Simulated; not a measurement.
# IrO: magnetic order and moments, part 2 of 4

This session on IrO sets out to relax the cell, then find which magnetic order is lowest.

DFT r2SCAN, scalar-relativistic, plane waves, PAW. The steps go on from the part before.

## 4. Full relaxation

Input file input.yaml:

```yaml
crystal:
  lattice:
    - [3.177184486, 0.0, 0.0]
    - [-1.588592243, 2.7515224774, 0.0]
    - [0.0, 0.0, 5.3429104736]
  atoms:
    - { symbol: Ir, position: [0.0, 0.0, 0.0] }
    - { symbol: Ir, position: [0.0, 0.0, 0.5] }
    - { symbol: O, position: [0.3333333333, 0.6666666667, 0.25] }
    - { symbol: O, position: [0.6666666667, 0.3333333333, 0.75] }
basis:
  ecutwfc: 500
kpoints:
  mp_grid: { grid: [18, 18, 8] }
hamiltonian:
  xc: r2scan
scf:
  occupations: { method: gaussian, width: 0.1 }
output:
  forces: true
  stress: true
  eigenvalues: true
  write_density: true
  write_potential: true
  elf: true
  volumetric_format: npy
relax:
  adjacent_minimum: "off"
  f_tol: 0.01
  max_steps: 80
  cell: { stress_tol: 0.05 }
```

Run with:

```sh
$ dft run input.yaml --threads 1 --pin off --max-ram 2560MiB --backend cpu --events-out ev --progress --plain --runs-dir out
```

What it wrote:

```text
Warning: RAYON_NUM_THREADS=1 ignored (pool sized by the plan → 1); use --threads N
Engine: dft, x86_64-unknown-linux-gnu
Pseudopotentials: kind: paw
Pseudopotential: Ir, paw, valence charge 17, recommended cutoff 500 eV (meta_gga), Ir.paw
Pseudopotential: O, paw, valence charge 6, recommended cutoff 500 eV (meta_gga), O.paw
Functional definition: r2SCAN
  parameter k0 = 0.174
  parameter k1 = 0.065
  parameter a1 = 4.9479
  exchange = r2scan_x(k0 = k0, k1 = k1, a1 = a1)
  correlation = r2scan_c
Crystal: 4 atoms, lattice volume = 46.708 Å³
Basis set: ecut = 500 eV, 1153 PW (Γ), exchange–correlation on 96×96×160 points (64 copies of the dense FFT grid, shifted against one another)
Bands: 28, of which v1, the nominal top of the filled ones, is band 23 counted from 1 (22 counted from 0)
Symmetry: 24 space group operations
Space group: P63/mmc (ITA 194), of the structure as read, at distance tolerance 3.6e-5 Å
k-points: 185 of 2592
Non-local potential: Ir, projectors of the file, l = 0: 3, l = 1: 2, l = 2: 2, l = 3: 1
Non-local potential: O, projectors of the file, l = 0: 2, l = 1: 2, l = 2: 1
PAW form: soft (Blöchl's): semilocal exchange-correlation on the pseudo side does not see the compensation charge
PAW frozen core: Ir, regenerated for the run's functional (the file was generated under x = pbe(κ = 0.804, μ = 0.2195149727645171), c = pbe(β = 0.06672455060314922))
PAW frozen core: O, regenerated for the run's functional (the file was generated under x = pbe(κ = 0.804, μ = 0.2195149727645171), c = pbe(β = 0.06672455060314922))
PAW one-centre angular grid: Ir, 590 points (default); XC on 160 Gauss nodes
PAW one-centre angular grid: O, 302 points (default); XC on 160 Gauss nodes
Initial density: superposition of atomic densities (neutral atoms: chi_scale 0, normalization atom), corrected by the library's trained network
Initial wavefunctions: pseudopotential atomic-orbital guess
Functional: x = r2scan, c = r2scan; τ floored in thin density (d = 2e-4 eV/Å³)
SCF iter   1: F=—  HF=-25026.020633 eV  |F-HF|=—  |Δ(HF+E_count)|=         —  Δρ=1.70e-2  dr2=8.33e-2  dr2_τ=2.15e-1  ethr=1.77e-3  ⟨swp⟩=5.5  Hψ=18588  notcnv=0
preconditioner: auto → Kerker (q_TF=auto, 2.721 Å⁻¹)  [metal: Δε(μ)=0.004 eV  Ē_g=9.034 eV  σ=0.100 eV  W_gap=0.02  n_scr=22 (ndim 8)  ℏωp=29.8 eV  f_vac=0.002  D(μ)=4.05/eV (n_scr^D=42)]
SCF iter   2: F=—  HF=-25026.151159 eV  |F-HF|=—  |Δ(HF+E_count)|=   1.31e-1  Δρ=1.14e-2  dr2=3.43e-2  dr2_τ=4.81e-3  ethr=1.81e-4  ⟨swp⟩=3.0  Hψ=10018  notcnv=0  defer=60
SCF iter   3: F=—  HF=-25026.148786 eV  |F-HF|=—  |Δ(HF+E_count)|=   2.37e-3  Δρ=5.63e-3  dr2=8.15e-3  dr2_τ=9.37e-4  ethr=7.46e-5  ⟨swp⟩=2.4  Hψ=7228  notcnv=0  defer=60
SCF iter   4: F=—  HF=-25026.149827 eV  |F-HF|=—  |Δ(HF+E_count)|=   1.04e-3  Δρ=1.22e-3  dr2=4.84e-4  dr2_τ=6.76e-5  ethr=1.77e-5  ⟨swp⟩=3.0  Hψ=8571  notcnv=0  defer=60
SCF iter   5: F=—  HF=-25026.149948 eV  |F-HF|=—  |Δ(HF+E_count)|=   1.21e-4  Δρ=3.06e-4  dr2=4.29e-5  dr2_τ=2.88e-6  ethr=1.05e-6  ⟨swp⟩=2.1  Hψ=8295  notcnv=0  defer=60
SCF iter   6: F=—  HF=-25026.149960 eV  |F-HF|=—  |Δ(HF+E_count)|=   1.23e-5  Δρ=6.53e-5  dr2=1.51e-6  dr2_τ=1.65e-7  ethr=9.33e-8  ⟨swp⟩=2.6  Hψ=8240  notcnv=0  defer=60
SCF iter   7: F=-25026.149961 eV  HF=-25026.149961 eV  |F-HF|=2.40e-8  |Δ(HF+E_count)|=   1.08e-6  Δρ=1.17e-5  dr2=3.63e-8  dr2_τ=3.56e-9  ethr=2.17e-10  ⟨swp⟩=8.0  Hψ=34937  notcnv=0
SCF 1 converged in 7 iterations: F = -25026.149961 eV  dr2 = 3.63e-8
relax step   1: F+E_penalty+E_count = -25026.14996141 eV  Δ(F+E_penalty+E_count) = +0.000e0 eV  max|allowed force component| = 7.401e-17 eV/Å  Δτ_max = 0.0000 Å  P = -0.408 GPa  Ω = 46.708 Å³  (7 SCF iters, dr2 threshold 1.00e-7 eV, accepted)
Crystal: 4 atoms, lattice volume = 46.717 Å³
Basis set: ecut = 500 eV, 1189 PW (Γ), exchange–correlation on 96×96×160 points (64 copies of the dense FFT grid, shifted against one another)
Initial density: handed on by an earlier stage of this run
Initial wavefunctions: those handed on with the density
iter 1 solved again at ethr=8.32e-6 eV; its pass at ethr=3.10e-3 eV (dr2=3.83e-3 eV) is discarded
SCF iter   1: F=—  HF=-25026.148553 eV  |F-HF|=—  |Δ(HF+E_count)|=         —  Δρ=3.54e-3  dr2=4.09e-3  dr2_τ=1.42e-2  ethr=8.32e-6  ⟨swp⟩=1.7  Hψ=23655  notcnv=0
preconditioner: auto → Kerker (q_TF=auto, 2.721 Å⁻¹)  [metal: Δε(μ)=0.002 eV  Ē_g=9.071 eV  σ=0.100 eV  W_gap=0.01  n_scr=22 (ndim 8)  ℏωp=29.8 eV  f_vac=0.000  D(μ)=4.03/eV (n_scr^D=42)]
SCF iter   2: F=—  HF=-25026.153925 eV  |F-HF|=—  |Δ(HF+E_count)|=   5.37e-3  Δρ=1.37e-3  dr2=5.38e-4  dr2_τ=9.98e-5  ethr=8.32e-6  ⟨swp⟩=2.2  Hψ=8886  notcnv=0
SCF iter   3: F=—  HF=-25026.154029 eV  |F-HF|=—  |Δ(HF+E_count)|=   1.05e-4  Δρ=5.74e-4  dr2=1.34e-4  dr2_τ=7.12e-6  ethr=1.17e-6  ⟨swp⟩=1.1  Hψ=5196  notcnv=0
SCF iter   4: F=—  HF=-25026.154028 eV  |F-HF|=—  |Δ(HF+E_count)|=   1.25e-6  Δρ=2.30e-4  dr2=2.75e-5  dr2_τ=3.53e-6  ethr=2.91e-7  ⟨swp⟩=2.4  Hψ=7941  notcnv=0
SCF iter   5: F=—  HF=-25026.154026 eV  |F-HF|=—  |Δ(HF+E_count)|=   1.87e-6  Δρ=9.62e-5  dr2=1.56e-6  dr2_τ=2.32e-7  ethr=5.99e-8  ⟨swp⟩=2.4  Hψ=8292  notcnv=0
SCF iter   6: F=-25026.154027 eV  HF=-25026.154027 eV  |F-HF|=5.00e-8  |Δ(HF+E_count)|=   1.19e-6  Δρ=1.76e-5  dr2=9.75e-8  dr2_τ=8.78e-9  ethr=8.70e-10  ⟨swp⟩=9.3  Hψ=35890  notcnv=0
SCF 2 converged in 6 iterations: F = -25026.154027 eV  dr2 = 9.75e-8
relax step   2: F+E_penalty+E_count = -25026.15402723 eV  Δ(F+E_penalty+E_count) = -4.066e-3 eV  max|allowed force component| = 8.558e-17 eV/Å  Δτ_max = 0.0000 Å  P = +0.484 GPa  Ω = 46.717 Å³  energy of the carried Pulay correction = +3.813e-5 eV  (6 SCF iters, dr2 threshold 4.00e-7 eV, accepted)
Crystal: 4 atoms, lattice volume = 46.850 Å³
iter 1 solved again at ethr=2.99e-7 eV; its pass at ethr=3.10e-3 eV (dr2=1.37e-4 eV) is discarded
SCF iter   1: F=—  HF=-25026.153419 eV  |F-HF|=—  |Δ(HF+E_count)|=         —  Δρ=6.61e-4  dr2=1.71e-4  dr2_τ=9.70e-4  ethr=2.99e-7  ⟨swp⟩=2.6  Hψ=23445  notcnv=0
preconditioner: auto → Kerker (q_TF=auto, 2.720 Å⁻¹)  [metal: Δε(μ)=0.002 eV  Ē_g=9.046 eV  σ=0.100 eV  W_gap=0.01  n_scr=22 (ndim 8)  ℏωp=29.7 eV  f_vac=0.000  D(μ)=4.08/eV (n_scr^D=42)]
SCF iter   2: F=—  HF=-25026.154112 eV  |F-HF|=—  |Δ(HF+E_count)|=   6.93e-4  Δρ=4.07e-4  dr2=4.74e-5  dr2_τ=1.49e-5  ethr=2.99e-7  ⟨swp⟩=2.0  Hψ=8719  notcnv=0
SCF iter   3: F=—  HF=-25026.154108 eV  |F-HF|=—  |Δ(HF+E_count)|=   3.55e-6  Δρ=1.87e-4  dr2=9.53e-6  dr2_τ=9.17e-7  ethr=1.03e-7  ⟨swp⟩=2.2  Hψ=6771  notcnv=0
SCF iter   4: F=—  HF=-25026.154110 eV  |F-HF|=—  |Δ(HF+E_count)|=   1.21e-6  Δρ=6.30e-5  dr2=1.66e-6  dr2_τ=2.09e-7  ethr=2.07e-8  ⟨swp⟩=2.3  Hψ=8338  notcnv=0
SCF iter   5: F=-25026.154109 eV  HF=-25026.154110 eV  |F-HF|=1.07e-7  |Δ(HF+E_count)|=   5.12e-8  Δρ=2.60e-5  dr2=3.11e-7  dr2_τ=2.15e-8  ethr=8.70e-10  ⟨swp⟩=8.3  Hψ=32197  notcnv=0
SCF 3 converged in 5 iterations: F = -25026.154109 eV  dr2 = 3.11e-7
relax step   3: F+E_penalty+E_count = -25026.15410949 eV  Δ(F+E_penalty+E_count) = -8.226e-5 eV  max|allowed force component| = 5.320e-17 eV/Å  Δτ_max = 0.0000 Å  P = -0.061 GPa  Ω = 46.850 Å³  energy of the carried Pulay correction = -7.721e-5 eV  (5 SCF iters, dr2 threshold 4.00e-7 eV, accepted)
Crystal: 4 atoms, lattice volume = 46.837 Å³
iter 1 solved again at ethr=1.19e-9 eV; its pass at ethr=3.10e-3 eV (dr2=5.46e-7 eV) is discarded
SCF iter   1: F=—  HF=-25026.154117 eV  |F-HF|=—  |Δ(HF+E_count)|=         —  Δρ=3.63e-5  dr2=5.63e-7  dr2_τ=7.34e-6  ethr=1.19e-9  ⟨swp⟩=2.1  Hψ=23059  notcnv=0
preconditioner: auto → Kerker (q_TF=auto, 2.720 Å⁻¹)  [metal: Δε(μ)=0.005 eV  Ē_g=9.049 eV  σ=0.100 eV  W_gap=0.03  n_scr=22 (ndim 8)  ℏωp=29.7 eV  f_vac=0.000  D(μ)=4.08/eV (n_scr^D=42)]
SCF iter   2: F=—  HF=-25026.154124 eV  |F-HF|=—  |Δ(HF+E_count)|=   6.36e-6  Δρ=3.57e-5  dr2=3.98e-7  dr2_τ=7.94e-8  ethr=1.19e-9  ⟨swp⟩=2.0  Hψ=8780  notcnv=0
SCF iter   3: F=—  HF=-25026.154124 eV  |F-HF|=—  |Δ(HF+E_count)|=   5.66e-8  Δρ=1.70e-5  dr2=9.58e-8  dr2_τ=7.50e-9  ethr=8.65e-10  ⟨swp⟩=1.8  Hψ=5789  notcnv=0
SCF iter   4: F=—  HF=-25026.154124 eV  |F-HF|=—  |Δ(HF+E_count)|=   4.68e-9  Δρ=9.78e-6  dr2=2.94e-8  dr2_τ=4.45e-9  ethr=2.08e-10  ⟨swp⟩=2.0  Hψ=8004  notcnv=0
SCF iter   5: F=-25026.154124 eV  HF=-25026.154124 eV  |F-HF|=1.08e-9  |Δ(HF+E_count)|=   4.06e-9  Δρ=2.70e-6  dr2=2.42e-9  dr2_τ=1.73e-10  ethr=2.48e-11  ⟨swp⟩=7.0  Hψ=27869  notcnv=0
SCF 4 converged in 5 iterations: F = -25026.154124 eV  dr2 = 2.42e-9
relax step   4: F+E_penalty+E_count = -25026.15412362 eV  Δ(F+E_penalty+E_count) = -1.413e-5 eV  max|allowed force component| = 1.110e-16 eV/Å  Δτ_max = 0.0000 Å  P = +0.001 GPa  Ω = 46.837 Å³  energy of the carried Pulay correction = -6.557e-5 eV  (5 SCF iters, dr2 threshold 1.14e-8 eV, accepted)
Initial wavefunctions: pseudopotential atomic-orbital guess (no wavefunctions were taken with the density)
iter 1 solved again at ethr=3.60e-8 eV; its pass at ethr=3.10e-3 eV (dr2=1.66e-5 eV) is discarded
SCF iter   1: F=—  HF=-25026.154108 eV  |F-HF|=—  |Δ(HF+E_count)|=         —  Δρ=2.36e-4  dr2=5.71e-7  dr2_τ=1.16e-6  ethr=3.60e-8  ⟨swp⟩=4.2  Hψ=34872  notcnv=0
SCF iter   2: F=—  HF=-25026.154176 eV  |F-HF|=—  |Δ(HF+E_count)|=   6.84e-5  Δρ=1.19e-4  dr2=1.46e-7  dr2_τ=2.99e-6  ethr=1.24e-9  ⟨swp⟩=2.0  Hψ=7704  notcnv=0
SCF iter   3: F=—  HF=-25026.154202 eV  |F-HF|=—  |Δ(HF+E_count)|=   2.60e-5  Δρ=8.95e-6  dr2=2.16e-8  dr2_τ=1.07e-8  ethr=3.17e-10  ⟨swp⟩=2.0  Hψ=7987  notcnv=0
SCF iter   4: F=—  HF=-25026.154202 eV  |F-HF|=—  |Δ(HF+E_count)|=   4.59e-8  Δρ=1.69e-6  dr2=3.12e-10  dr2_τ=2.75e-10  ethr=4.69e-11  ⟨swp⟩=2.3  Hψ=7309  notcnv=0
SCF iter   5: F=-25026.154202 eV  HF=-25026.154202 eV  |F-HF|=0.00e0  |Δ(HF+E_count)|=   1.64e-9  Δρ=4.46e-7  dr2=3.62e-11  dr2_τ=9.57e-12  ethr=1.00e-12  ⟨swp⟩=6.2  Hψ=24599  notcnv=0
SCF 5 converged in 5 iterations: F = -25026.154202 eV  dr2 = 3.62e-11
relax step   5: F+E_penalty+E_count = -25026.15420222 eV  Δ(F+E_penalty+E_count) = -7.860e-5 eV  max|allowed force component| = 8.327e-17 eV/Å  Δτ_max = 0.0000 Å  P = +0.000 GPa  Ω = 46.837 Å³  stress off target by 2.85e-3 GPa  SCF on the basis re-selected at this cell (its energy is not comparable with the rows above)  (5 SCF iters)
basis re-selected at this cell: Δ(F+E_penalty+E_count) = -7.860e-5 eV, ΔP = -0.000 GPa vs the last step (what re-selecting the basis moved, of the pressure what is left beyond the Pulay correction that the steps carried, after the strain that the cell walked since its last selection, with what the two solves' SCF thresholds leave and, on support functions, any second-order correction that the steps lacked; it is no measure of the basis error at this ecutwfc). This SCF's stress stands 2.85e-3 GPa from its target on what of the cell is left free (relax.cell.stress_tol is 5.00e-2 GPa) and its largest allowed force component is 8.33e-17 eV/Å (relax.f_tol is 1.00e-2 eV/Å): within both
SCF converged after 5 iterations
Free energy (F): -25026.154202 eV
Harris-Foulkes:  -25026.154202 eV  (|F-HF|=0.00e0)
Internal energy: -25026.133824 eV  (E = F + TS)
E sigma→0 (E₀):  -25026.144013 eV
Entropy (-TS):   -0.020378 eV (-5.095 meV/atom)
Fermi energy:    17.836824 eV
--- Per-component energies (eV) ---
  E_band       = -358.632518
  E_kinetic    = 1600.795771
  E_local      = -3219.431237  (includes V_loc(G=0)·N_el)
  E_nonlocal   = 247.748460
  E_hartree    = 1190.875791
  E_xc         = -653.148808
  E_vxc        = -870.026461  (∫ρ·V_xc dr)
  E_paw        = -18819.264601  (= ΣΔE_a)
  E_vpaw       = -553.015251  (= ΣTr[D̂ρ^β])
  E_aug_tail   = 0.001854  (compensation charges beyond the density's cutoff)
  E_vtau       = 53.542699  (kinetic-family band-sum trace: ∫τ·v_τ [+ j·A + Jᵃ·Aᵃ] dr)
  E_ewald      = -5373.013385
  E_core_change = -0.697669  (= ΣΔE_core)
  E_smearing   = -0.020378  (= −TS)
  E_closure    = 0.000000  (closes the sum)
  Σ components = -25026.154202   (vs F -25026.154202, Δ=0.00e0)
--- Forces (eV/Å), atoms counted from 1 ---
  atom   1  Ir     0.00000000     0.00000000    -0.00000000
  atom   2  Ir     0.00000000    -0.00000000     0.00000000
  atom   3  O      0.00000000     0.00000000    -0.00000000
  atom   4  O     -0.00000000    -0.00000000     0.00000000
  max |Σ_I F_I| component: 2.10e-30 eV/Å
--- Stress (GPa, compression-positive) ---
        0.001476       0.000000       0.000000
        0.000000       0.001476       0.000000
        0.000000       0.000000      -0.002849
  P = ⅓ Tr σ = 0.0000 GPa (0.000 kbar)
--- Band table (eV; the first three rows and the last of 185) ---
  k-point 0: bands = ["-76.3481", "-76.3116", "-33.1868", "-32.5884", "-32.5426", "-32.5426", "-32.4848", "-32.4848", "-4.2920", "-3.2927", "8.5410", "10.3433", "10.3433", "12.0944", "12.9257", "12.9979", "12.9979", "14.7084", "14.7084", "15.4117", "15.4117", "16.2598", "17.6275", "17.6275", "18.8691", "19.6673", "19.6673", "22.3261"]
  k-point 1: bands = ["-76.3467", "-76.3130", "-33.1647", "-32.6120", "-32.5404", "-32.5404", "-32.4870", "-32.4870", "-4.2562", "-3.3338", "8.6491", "10.4083", "10.4083", "12.0500", "12.7937", "12.7937", "12.8429", "14.7724", "14.7724", "15.5767", "15.5767", "16.6053", "17.5864", "17.5864", "18.5044", "19.5667", "19.5667", "21.9919"]
  k-point 2: bands = ["-76.3428", "-76.3169", "-33.1017", "-32.6786", "-32.5341", "-32.5341", "-32.4934", "-32.4934", "-4.1537", "-3.4490", "8.9645", "10.6003", "10.6003", "11.5699", "12.3340", "12.3340", "13.1629", "14.9574", "14.9574", "15.8366", "15.8366", "17.4091", "17.5446", "17.5760", "17.5760", "19.2778", "19.2778", "21.2568"]
  k-point 184: bands = ["-76.3251", "-76.3251", "-32.8734", "-32.8734", "-32.5915", "-32.5915", "-32.5889", "-32.5889", "-3.4248", "-3.4248", "9.9311", "9.9311", "10.5586", "10.5586", "10.7809", "10.7809", "15.5743", "15.5743", "15.9072", "15.9072", "16.9594", "16.9594", "17.2606", "17.2606", "20.1118", "20.1118", "23.8363", "23.8363"]
--- Relaxed structure (4 steps of the walk, 4 accepted, 1 SCFs on fresh bases) ---
  F+E_penalty+E_count = -25026.15420222 eV   max|allowed force component| = 8.327e-17 eV/Å   (the final SCF, on the basis selected at the relaxed cell)
  cell:  # Å, volume = 46.8368 Å³
    - [3.1979942521654077, 0.0, 0.0]
    - [-1.5989971260827038, 2.769544263531861, 0.0]
    - [0.0, 0.0, 5.2881244652510535]
  atoms:
    - { symbol: Ir, position: [2.2873123000976536e-34, 5.176718343169823e-35, -2.0534277453992866e-38] }
    - { symbol: Ir, position: [2.2455190429715646e-34, 4.5934261354887154e-35, 0.5] }
    - { symbol: O, position: [0.33333333333333326, 0.6666666666666665, 0.25] }
    - { symbol: O, position: [0.6666666666666666, 0.33333333333333326, 0.75] }
```

Wall time 4.4 min (1 thread of Intel Xeon at 2.50GHz (Skylake/Cascade Lake), shared host); peak memory 0.64 GiB.

The steps of the relaxation:

| step | energy from step 1 (eV/cell) | largest force component (eV/Å) | pressure (GPa) | volume (Å³) |
| --- | --- | --- | --- | --- |
| 1 | 0.0000 | 0.0000 | -0.41 | 46.71 |
| 2 | -0.0041 | 0.0000 | 0.48 | 46.72 |
| 3 | -0.0041 | 0.0000 | -0.06 | 46.85 |
| 4 | -0.0042 | 0.0000 | 0.00 | 46.84 |
| 5 | -0.0042 | 0.0000 | 0.00 | 46.84 |

Step 1 is the start. Step 5 repeats the geometry before it on a plane-wave basis chosen anew for that cell, so its energy need not be comparable with the rows above.

|  | before | after | change |
| --- | --- | --- | --- |
| a (Å) | 3.177 | 3.198 | +0.7 % |
| b (Å) | 3.177 | 3.198 | +0.7 % |
| c (Å) | 5.343 | 5.288 | -1.0 % |
| volume (Å³/atom) | 11.68 | 11.71 | +0.3 % |
| shortest distance (Å) | 2.269 | 2.271 | +0.1 % |
| space group (0.01 Å) | P6_3/mmc | P6_3/mmc | same |

Forces and stress were held to the start's 24 operations: a distortion of lower symmetry was not tested.

Density in a lattice plane of the grid's cell (edges 3.20 and 5.29 Å, at 0.000 of the third edge), which holds Ir.

Values in e/Å³, 12 rows by 8 columns:
```
7.23 4.92 1.16 0.29 0.19 0.29 1.16 4.92
1.63 1.01 0.41 0.28 0.28 0.28 0.41 1.01
0.50 0.39 0.27 0.31 0.38 0.31 0.27 0.39
1.44 0.91 0.39 0.28 0.28 0.28 0.39 0.91
7.19 4.88 1.15 0.29 0.19 0.29 1.15 4.88
8.89 7.79 2.05 0.34 0.17 0.34 2.05 7.79
7.19 4.88 1.15 0.29 0.19 0.29 1.15 4.88
1.44 0.91 0.39 0.28 0.28 0.28 0.39 0.91
0.50 0.39 0.27 0.31 0.38 0.31 0.27 0.39
1.63 1.01 0.41 0.28 0.28 0.28 0.41 1.01
7.23 4.92 1.16 0.29 0.19 0.29 1.16 4.92
8.85 7.95 2.12 0.35 0.17 0.35 2.12 7.95
```
Columns run along the first of these edges and rows up along the second, over one cell in 8 and 12 even steps from the bottom left corner. Atoms in the plane (fractional): Ir at (0.00, 1.00), Ir at (0.00, 0.50).

ELF in the same plane.

Ten even steps from ' ' (0.10) to '@' (0.68):
```
##%%@@%%==::      ::==%%@@%%
@@@@%%++::..      ..::++%%@@
##**==::......::......::==**
==--::....::--====::....::--
==--::....::++**++::....::--
==--::....::==++==::....::--
##**==::......::......::==**
@@@@%%++::..      ..::++%%@@
##%%@@%%==::      ::==%%@@%%
--**@@%%++::      ::++%%@@**
##%%@@%%==::      ::==%%@@%%
@@@@%%++::..      ..::++%%@@
##**==::......::......::==**
==--::....::==++==::....::--
==--::....::++**++::....::--
==--::....::====--::....::--
##**==::......::......::==**
@@@@%%++::..      ..::++%%@@
##%%@@%%==::      ::==%%@@%%
--**@@@@++::      ::++@@@@**
```
Columns run along the first of these edges and rows up along the second, over one cell in 14 and 20 even steps from the bottom left corner. Atoms in the plane (fractional): Ir at (0.00, 1.00), Ir at (0.00, 0.50).

Both are smooth fields of the valence electrons: close to the nuclei they are not physical.

Maxima of ELF outside the ion cores: 0.82 in the shell around O, 0.6 Å from O.

## 5. Magnetic start: large parallel starting moments

Input file input.yaml:

```yaml
crystal:
  lattice:
    - [3.1979942522, 0.0, 0.0]
    - [-1.5989971261, 2.7695442635, 0.0]
    - [0.0, 0.0, 5.2881244653]
  atoms:
    - { symbol: Ir, position: [0.0, 0.0, 0.0], spin: 2.5 }
    - { symbol: Ir, position: [0.0, 0.0, 0.5], spin: 2.5 }
    - { symbol: O, position: [0.3333333333, 0.6666666667, 0.25] }
    - { symbol: O, position: [0.6666666667, 0.3333333333, 0.75] }
basis:
  ecutwfc: 500
kpoints:
  mp_grid: { grid: [18, 18, 8] }
hamiltonian:
  xc: r2scan
scf:
  occupations: { method: gaussian, width: 0.1 }
output:
  forces: true
  stress: true
  eigenvalues: true
  populations: true
magnetization:
  spin_polarized: true
```

Run with:

```sh
$ dft run input.yaml --threads 1 --pin off --max-ram 2560MiB --backend cpu --events-out ev --progress --plain --runs-dir out
```

What it wrote, shortened:

```text
Warning: RAYON_NUM_THREADS=1 ignored (pool sized by the plan → 1); use --threads N
[...]
[... 4 set-up lines as earlier in the session ...]
[...]
Crystal: 4 atoms, lattice volume = 46.837 Å³
Basis set: ecut = 500 eV, 1189 PW (Γ), exchange–correlation on 96×96×160 points (64 copies of the dense FFT grid, shifted against one another)
[...]
WARN: the starting moments were not kept: the SCF closed with an absolute magnetisation of 5.7e-4 μB, where they sum to 5 μB in size (2 sites). That is at most 0.1 of that sum. Measured as dr2_m measures the in/out step, that magnetisation stands 7.1e-8 eV from none, at or under the [...]
  atom   2  Ir    -0.00000000     0.00000000     0.00000000
  atom   3  O      0.00000000    -0.00000000     0.00000000
  atom   4  O      0.00000000     0.00000000     0.00000000
[...]
--- Stress (GPa, compression-positive) ---
        0.001473      -0.000000       0.000000
        0.000000       0.001473       0.000000
        0.000000       0.000000      -0.002840
  P = ⅓ Tr σ = 0.0000 GPa (0.000 kbar)
--- Band table (eV; the first three rows and the last of 370) ---
[...]
--- Löwdin populations: 4 sites ---
  site symbol       q [e]    m [muB]
     0     Ir     16.2215     0.0003
     1     Ir     16.2215     0.0003
     2      O      6.6916     0.0000
     3      O      6.6916     0.0000
  spilling = 0.003780 (of n_electrons = 46.000000)
```

It took 15 min on 1 thread of Intel Xeon at 2.50GHz (Skylake/Cascade Lake), shared host; peak memory 1.9 GiB.

This run gives -6256.5360 eV/atom at zero smearing, pressure 0.00 GPa and no gap on the mesh. The moments have vanished. The log warns that the starting moments were lost; that the state wasn't tested for a lower one.

(Continued in part 3 of 4.)
